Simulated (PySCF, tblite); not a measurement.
# C4H12BFSi2: geometry, infrared bands and NMR shifts

Wanted: the infrared bands and NMR shifts of C4H12BFSi2 (`F[SiH2]B[C@H]1CC[SiH2]C1`), by calculation.

Computed with tblite 0.8.0 and PySCF 2.14.0, with density-fitted response routines of our own, on a single molecule in the gas phase. Atoms count from 0, in the outputs and in this text.

## Step 1: The starting structure

20 atoms, charge 0, multiplicity 1; geometry from: force field or distance geometry start.

Bonds of the start (Å): F0–Si1 1.68, Si1–B2 1.94, B2–C3 1.62, C3–C4 1.54, C4–C5 1.53, C5–Si6 1.85, Si6–C7 1.86, C7–C3 1.54, Si1–H8 1.49, Si1–H9 1.47, B2–H10 1.18, C3–H11 1.10, C4–H12 1.11, C4–H13 1.12, C5–H14 1.11, C5–H15 1.11, Si6–H16 1.47, Si6–H17 1.46, C7–H18 1.11, C7–H19 1.12.

## Step 2: Relaxing the molecule with GFN2-xTB

The job: settings as JSON, then the geometry in Å.

```
{"job": {"kind": "relax", "xc": "GFN2-xTB", "basis": "xTB"}, "charge": 0, "multiplicity": 1}
F      3.238700     0.419900    -2.118900
Si     3.266500     0.249000    -0.451600
B      1.635800    -0.598900     0.159500
C      0.209100     0.103500    -0.129000
C     -0.694500    -0.798500    -0.983200
C     -2.111900    -0.217700    -0.988100
Si    -2.306800     0.542900     0.690100
C     -0.520100     0.418300     1.189200
H      4.421800    -0.599500    -0.062800
H      3.394000     1.565300     0.193600
H      1.675100    -1.630900     0.724300
H      0.382400     1.046700    -0.665300
H     -0.733300    -1.827500    -0.562800
H     -0.301900    -0.851900    -2.034200
H     -2.200200     0.588300    -1.752100
H     -2.870300    -1.005000    -1.150900
H     -3.152500    -0.284300     1.569500
H     -2.743000     1.934800     0.588400
H     -0.169000     1.369000     1.636800
H     -0.424900    -0.412600     1.927400
```

On the command line:

```
> OMP_NUM_THREADS=1 python probes_run.py task.json out
```

The driver reads the jobs from task.json and runs them one after another.

The log of the run:

```text
step      E/eV     max force
  0    -656.59004    1.571
  1    -656.72640    0.864
  2    -656.79220    0.533
  3    -656.84551    0.664
  4    -656.89525    0.449
  5    -656.91814    0.330
  6    -656.93675    0.303
  7    -656.95340    0.301
  8    -656.96454    0.219
  9    -656.97150    0.176
 10    -656.97666    0.166
 11    -656.98120    0.164
 12    -656.98440    0.126
 13    -656.98601    0.079
 14    -656.98714    0.085
 15    -656.98857    0.117
 16    -656.99024    0.113
 17    -656.99171    0.087
 18    -656.99275    0.064
 19    -656.99363    0.065
 20    -656.99454    0.077
 21    -656.99541    0.066
 22    -656.99610    0.075
 23    -656.99667    0.070
 24    -656.99723    0.055
 25    -656.99781    0.053
 26    -656.99833    0.050
 27    -656.99878    0.048
 28    -656.99921    0.060
 29    -656.99972    0.069
 30    -657.00037    0.069
 31    -657.00108    0.065
 32    -657.00167    0.051
 33    -657.00206    0.041
 34    -657.00234    0.037
 35    -657.00260    0.040
 36    -657.00289    0.044
 37    -657.00319    0.050
 38    -657.00346    0.048
 39    -657.00372    0.039
 40    -657.00400    0.046
 41    -657.00430    0.051
 42    -657.00463    0.061
 43    -657.00505    0.059
 44    -657.00557    0.067
 45    -657.00618    0.076
 46    -657.00672    0.051
 47    -657.00715    0.042
 48    -657.00753    0.041
 49    -657.00797    0.060
 50    -657.00844    0.058
 51    -657.00884    0.046
 52    -657.00920    0.039
 53    -657.00960    0.060
 54    -657.01011    0.079
 55    -657.01065    0.068
 56    -657.01113    0.047
 57    -657.01166    0.055
 58    -657.01246    0.086
 59    -657.01375    0.127
 60    -657.01540    0.127
 61    -657.01696    0.078
 62    -657.01831    0.078
 63    -657.01983    0.095
 64    -657.02177    0.159
 65    -657.01475    0.388
 66    -657.02502    0.147
 67    -657.02641    0.103
 68    -657.02922    0.155
 69    -657.03026    0.137
 70    -657.03381    0.106
 71    -657.03775    0.150
 72    -657.04203    0.131
 73    -657.04544    0.128
 74    -657.04460    0.378
 75    -657.05118    0.105
 76    -657.05290    0.081
 77    -657.05507    0.203
 78    -657.05707    0.079
 79    -657.05894    0.079
 80    -657.06198    0.107
 81    -657.06524    0.137
 82    -657.06825    0.101
 83    -657.07131    0.141
 84    -657.07386    0.122
 85    -657.07647    0.094
 86    -657.07846    0.106
 87    -657.08034    0.110
 88    -657.08233    0.109
 89    -657.08420    0.080
 90    -657.08521    0.066
 91    -657.08655    0.076
 92    -657.08808    0.073
 93    -657.08928    0.093
 94    -657.09047    0.084
 95    -657.09145    0.055
 96    -657.09226    0.101
 97    -657.09306    0.055
 98    -657.09377    0.045
 99    -657.09448    0.048
100    -657.09502    0.060
101    -657.09574    0.058
102    -657.09630    0.044
103    -657.09674    0.039
104    -657.09708    0.034
105    -657.09745    0.043
106    -657.09781    0.039
107    -657.09809    0.031
108    -657.09828    0.026
109    -657.09843    0.026
110    -657.09862    0.031
111    -657.09886    0.040
112    -657.09914    0.039
113    -657.09940    0.034
114    -657.09962    0.037
115    -657.09982    0.039
116    -657.10007    0.037
117    -657.10040    0.040
118    -657.10077    0.038
119    -657.10106    0.036
120    -657.10124    0.023
121    -657.10133    0.022
122    -657.10140    0.019
123    -657.10146    0.014
124    -657.10150    0.016
125    -657.10155    0.021
126    -657.10160    0.023
127    -657.10166    0.016
128    -657.10170    0.015
129    -657.10175    0.015
130    -657.10181    0.021
131    -657.10189    0.029
132    -657.10201    0.031
133    -657.10215    0.026
134    -657.10227    0.026
135    -657.10236    0.024
136    -657.10246    0.027
137    -657.10257    0.026
138    -657.10270    0.023
139    -657.10281    0.021
140    -657.10290    0.021
141    -657.10298    0.019
142    -657.10305    0.018
143    -657.10310    0.015
144    -657.10313    0.011
145    -657.10317    0.015
146    -657.10321    0.019
147    -657.10327    0.018
148    -657.10332    0.017
149    -657.10336    0.013
150    -657.10339    0.014
151    -657.10342    0.013
152    -657.10345    0.011
153    -657.10349    0.011
154    -657.10351    0.013
155    -657.10354    0.012
156    -657.10357    0.011
157    -657.10360    0.010
158    -657.10363    0.012
159    -657.10366    0.014
160    -657.10369    0.013
161    -657.10372    0.011
162    -657.10375    0.014
163    -657.10379    0.020
164    -657.10383    0.020
165    -657.10387    0.011
166    -657.10388    0.008
```

Step by step: (not every step is listed)

```csv
step,energy from step 0 (eV),largest force (eV/Å)
0,0.0000,1.5705
1,-0.1364,0.8636
2,-0.2022,0.5329
3,-0.2555,0.6642
4,-0.3052,0.4492
5,-0.3281,0.3304
6,-0.3467,0.3032
7,-0.3634,0.3010
8,-0.3745,0.2192
23,-0.4066,0.0697
38,-0.4134,0.0482
53,-0.4196,0.0601
68,-0.4392,0.1548
83,-0.4813,0.1411
98,-0.5037,0.0446
113,-0.5094,0.0339
128,-0.5117,0.0150
143,-0.5131,0.0150
158,-0.5136,0.0118
161,-0.5137,0.0106
162,-0.5137,0.0144
163,-0.5137,0.0203
164,-0.5138,0.0199
165,-0.5138,0.0114
166,-0.5138,0.0081
```

Close pairs (by a distance rule), those that changed most:

```csv
bond,before (Å),after (Å),change (Å)
Si6–C7,1.859,1.913,+0.054
B2–C3,1.616,1.563,-0.053
C5–Si6,1.853,1.903,+0.050
F0–Si1,1.676,1.630,-0.046
C4–H13,1.123,1.092,-0.031
C7–H19,1.116,1.093,-0.023
C5–H14,1.114,1.091,-0.023
C7–H18,1.108,1.088,-0.020
```

The final coordinates are the input of the step that follows.

## Step 3: Infrared spectrum with GFN2-xTB

The job: settings as JSON, then the geometry in Å.

```
{"job": {"kind": "ir", "xc": "GFN2-xTB", "basis": "xTB"}, "charge": 0, "multiplicity": 1}
F      2.832143     1.826788    -0.626695
Si     3.159784     0.372891     0.034372
B      1.565734    -0.750766    -0.035257
C      0.205611    -0.170755    -0.542660
C     -0.916731    -1.122591    -0.957810
C     -2.241061    -0.351022    -0.937826
Si    -2.113444     0.760105     0.602137
C     -0.225708     0.510170     0.789279
H      4.334725    -0.043914    -0.739365
H      3.646562     0.776393     1.361134
H      1.563183    -1.841045     0.404632
H      0.277275     0.616408    -1.299218
H     -0.969566    -1.951201    -0.247819
H     -0.717987    -1.543042    -1.946170
H     -2.324616     0.254120    -1.842030
H     -3.090828    -1.031651    -0.937050
H     -2.839291     0.246735     1.768618
H     -2.463535     2.158368     0.343718
H      0.325557     1.434841     0.946893
H     -0.012953    -0.140152     1.641112
```

The log of the run:

```text
mode    cm-1     km/mol
  1      36.5      2.23
  2      68.0      0.64
  3      72.7      1.86
  4      94.9      1.32
  5     161.8      8.84
  6     173.1     25.67
  7     293.9      5.93
  8     321.1      2.64
  9     387.4     43.24
 10     403.4     16.14
 11     451.8     17.99
 12     497.8     45.62
 13     517.1      2.04
 14     617.4     29.56
 15     646.3    165.48
 16     664.7     65.40
 17     685.5     53.15
 18     708.5     38.03
 19     729.0    190.19
 20     738.9     14.85
 21     753.9     21.05
 22     774.9    279.48
 23     793.9    279.43
 24     811.0    422.54
 25     816.4     25.12
 26     890.1      5.62
 27     945.4      2.21
 28     991.7      5.56
 29    1007.3      1.51
 30    1055.7     10.40
 31    1062.2      8.20
 32    1109.0     10.40
 33    1160.4     67.36
 34    1169.8     16.65
 35    1203.5      2.96
 36    1262.1      0.42
 37    1273.5      1.42
 38    1299.7      1.79
 39    1355.7      4.98
 40    1473.2      3.65
 41    1482.2      2.09
 42    1502.2      0.29
 43    2199.6    422.02
 44    2236.2    389.06
 45    2238.6    282.00
 46    2258.8    274.58
 47    2604.1    125.69
 48    2939.6     12.96
 49    2949.6     31.52
 50    2960.0     39.89
 51    2976.6     30.41
 52    2978.7     97.61
 53    3005.6     22.97
 54    3010.1     46.79
```

Which atoms move in the most intense modes:

```csv
cm⁻¹,km/mol,atoms
729,190.2,"C7 37 %, Si6 27 %"
775,279.5,"H17 44 %, H16 43 %"
794,279.4,"Si1 39 %, F0 20 %, B2 14 %"
811,422.5,"H9 30 %, H8 29 %"
2200,422.0,"H9 75 %, H8 21 %"
2236,389.1,"H8 65 %, H9 18 %, H16 14 %"
2239,282.0,"H16 81 %, H8 10 %"
2259,274.6,H17 95 %
```

## Step 4: NMR shieldings: PBE0/pcSseg-1

The job, as its differences from that of step 3:

```diff
@@ -1,2 +1,2 @@
-{"job": {"kind": "ir", "xc": "GFN2-xTB", "basis": "xTB"}, "charge": 0, "multiplicity": 1}
+{"job": {"kind": "nmr", "xc": "PBE0", "basis": "pcSseg-1"}, "charge": 0, "multiplicity": 1}
 F      2.832143     1.826788    -0.626695
```

With the program's defaults for keys left out, this is: GIAO PBE0/pcSseg-1 NMR shielding, non-relativistic, gas phase.

The log of the run:

```text
coarse grid: 17208 points
cycle   1  E = -862.5940384346  dE =  6.334e-01  |g| = 6.556e-01  |ddm| = 3.938e+00
cycle   2  E = -862.5062959402  dE =  8.774e-02  |g| = 9.796e-01  |ddm| = 1.472e+00
cycle   3  E = -862.6803423519  dE = -1.740e-01  |g| = 6.137e-02  |ddm| = 9.456e-01
cycle   4  E = -862.6809343650  dE = -5.920e-04  |g| = 2.975e-02  |ddm| = 8.467e-02
cycle   5  E = -862.6811388758  dE = -2.045e-04  |g| = 7.789e-03  |ddm| = 3.617e-02
cycle   6  E = -862.6811529551  dE = -1.408e-05  |g| = 1.959e-03  |ddm| = 9.893e-03
cycle   7  E = -862.6811539422  dE = -9.871e-07  |g| = 3.101e-04  |ddm| = 2.355e-03
final grid: 155960 points
cycle   8  E = -862.7312416686  dE = -4.685e-05  |g| = 7.900e-03  |ddm| = 3.522e-02
cycle   9  E = -862.7312279938  dE =  1.367e-05  |g| = 1.072e-02  |ddm| = 1.815e-02
cycle  10  E = -862.7312585883  dE = -3.059e-05  |g| = 5.960e-04  |ddm| = 1.072e-02
cycle  11  E = -862.7312586732  dE = -8.496e-08  |g| = 2.044e-04  |ddm| = 8.342e-04
cycle  12  E = -862.7312586849  dE = -1.170e-08  |g| = 5.724e-05  |ddm| = 2.800e-04
cycle  13  E = -862.7312586857  dE = -7.722e-10  |g| = 2.010e-05  |ddm| = 7.164e-05
converged SCF energy = -862.7312586857

GIAO shielding tensors (ppm)
atom      isotropic    diamagn.    paramagn.     s11        s22        s33       span
  0 F      439.384     473.001     -33.617    404.137    451.701    462.316     58.179
  1 Si     346.878     877.588    -530.710    236.687    336.902    467.046    230.359
  2 B       11.702     197.549    -185.847    -75.139    -14.649    124.894    200.033
  3 C      137.029     252.529    -115.500     90.517    154.500    166.071     75.554
  4 C      148.362     248.625    -100.263    123.754    152.741    168.590     44.836
  5 C      172.820     252.815     -79.995    150.415    169.973    198.072     47.656
  6 Si     375.977     880.090    -504.113    319.941    381.670    426.318    106.377
  7 C      190.533     257.375     -66.842    163.164    189.056    219.378     56.214
  8 H       26.064      27.093      -1.030     22.381     24.932     30.878      8.497
  9 H       26.010      27.503      -1.494     23.058     24.609     30.363      7.305
 10 H       23.648      31.485      -7.837     15.038     27.147     28.759     13.721
 11 H       28.922      34.962      -6.039     23.204     28.497     35.066     11.862
 12 H       30.530      32.809      -2.279     25.527     28.811     37.253     11.726
 13 H       29.215      31.346      -2.131     23.905     27.508     36.234     12.329
 14 H       30.579      30.689      -0.109     26.021     27.536     38.180     12.158
 15 H       30.442      29.021       1.421     25.305     27.336     38.686     13.382
 16 H       27.381      28.851      -1.470     23.765     24.694     33.685      9.921
 17 H       27.224      28.901      -1.677     23.697     24.553     33.420      9.723
 18 H       31.558      33.594      -2.036     24.555     29.167     40.953     16.398
 19 H       32.065      33.721      -1.656     26.683     29.974     39.539     12.856
```

Wall time 2 min (1 thread of Intel Xeon at 2.50GHz, shared host); peak memory 1 GiB.

The references, computed at this level on geometries of the same kind, shield at (ppm): ¹H TMS 31.72, ¹³C TMS 186.9, ²⁹Si TMS 349.2, ¹⁹F CFCl3 170.9, ¹¹B BF3·OEt2 100.1. Their shielding less the atom's gives the shift. The references are single molecules in the gas phase, so shifts against H2O, NH3, PH3, H3PO4 or CFCl3 are not on the usual liquid scales and can be off by tens of ppm.

```csv
atoms,environment,σ (ppm),δ (ppm),δ scaled to CDCl3
C3,sp3 CH bonded to B,137.0,49.9,46.8
C4,sp3 CH2 in a ring,148.4,38.6,35.7
C5,sp3 CH2 bonded to Si,172.8,14.1,11.9
C7,sp3 CH2 bonded to Si,190.5,-3.6,-5.4
H10,"hydrogen on a boron bonded to C, Si",23.65,8.07,–
H9,"hydrogen on a silicon bonded to B, F",26.01,5.71,–
H8,"hydrogen on a silicon bonded to B, F",26.06,5.65,–
H17,"hydrogen on a silicon bonded to 2 C, in a 5-membered ring",27.22,4.49,–
H16,"hydrogen on a silicon bonded to 2 C, in a 5-membered ring",27.38,4.34,–
H11,hydrogen on an sp3 CH bonded to B,28.92,2.79,2.74
H13,hydrogen on an sp3 CH2 in a ring,29.22,2.50,2.46
H15,hydrogen on an sp3 CH2 bonded to Si,30.44,1.27,1.31
H12,hydrogen on an sp3 CH2 in a ring,30.53,1.19,1.22
H14,hydrogen on an sp3 CH2 bonded to Si,30.58,1.14,1.18
H18,hydrogen on an sp3 CH2 bonded to Si,31.56,0.16,0.25
H19,hydrogen on an sp3 CH2 bonded to Si,32.07,-0.35,-0.22
F0,fluorine bonded to Si,439.4,-268.4,–
Si1,"silicon bonded to B, F, 2 H",346.9,2.3,–
Si6,"silicon bonded to 2 C, 2 H, in a 5-membered ring",376.0,-26.8,–
B2,"boron bonded to C, Si, H",11.7,88.4,–
```

The scaled column applies a straight-line fit of computed shieldings to shifts measured in CDCl3, and one for carbons that bear F (root-mean-square error 0.16 ppm for H, 1.9 ppm for C).

Charges from the same density, by scheme (e):

```csv
atoms,Mulliken,IAO,Hirshfeld,ESP fit
F0,-0.45,-0.56,-0.22,-0.34
Si1,0.81,0.93,0.34,0.55
B2,-0.06,-0.14,0.08,-0.10
C3,-0.44,-0.22,-0.09,0.26
C4,-0.16,-0.24,-0.07,-0.07
C5,-0.51,-0.54,-0.16,-0.23
Si6,0.69,0.75,0.36,0.38
C7,-0.58,-0.52,-0.14,-0.33
```

Mayer bond orders: F0–Si1 0.87, Si1–B2 0.96, B2–C3 0.97, C3–C4 1.00, C4–C5 1.03, C5–Si6 0.93, Si6–C7 0.85, C7–C3 0.96.

Ring of atoms C3, C4, C5, Si6, C7: NICS(0) -5.1, NICS(1) -4.0, NICS(1)zz -3.0 ppm (means of both faces).

## Step 5: Summary of results

```
                                   quantity                                                                        value
  strongest single infrared mode (GFN2-xTB)                                                         811 cm⁻¹, 423 km/mol
               zero-point energy (GFN2-xTB)                                                                92.7 kcal/mol
     ¹³C shifts against TMS (PBE0/pcSseg-1)                                                   49.9, 38.6, 14.1, -3.6 ppm
      ¹H shifts against TMS (PBE0/pcSseg-1)  8.07, 5.71, 5.65, 4.49, 4.34, 2.79, 2.50, 1.27, 1.19, 1.14, 0.16, -0.35 ppm
   ¹⁹F shifts against CFCl3 (PBE0/pcSseg-1)                                                                   -268.4 ppm
    ²⁹Si shifts against TMS (PBE0/pcSseg-1)                                                               2.3, -26.8 ppm
¹¹B shifts against BF3·OEt2 (PBE0/pcSseg-1)                                                                     88.4 ppm
```

**Reading.** The optimisation took 166 steps and gained 0.514 eV; among the close pairs (by a distance rule), Si6–C7 changed most, from 1.859 to 1.913 Å. All 54 modes are real, so the xTB geometry is a minimum. The strongest single mode, at 811 cm⁻¹, is spread over many atoms; the largest shares are those of H9, H8. GFN2-xTB is a fitted tight-binding method: band positions and strengths are rough. Its intensities can rank the bands wrongly. At PBE0/pcSseg-1: The widest tensor belongs to Si1: span 230 ppm, with a paramagnetic part of -531 ppm.
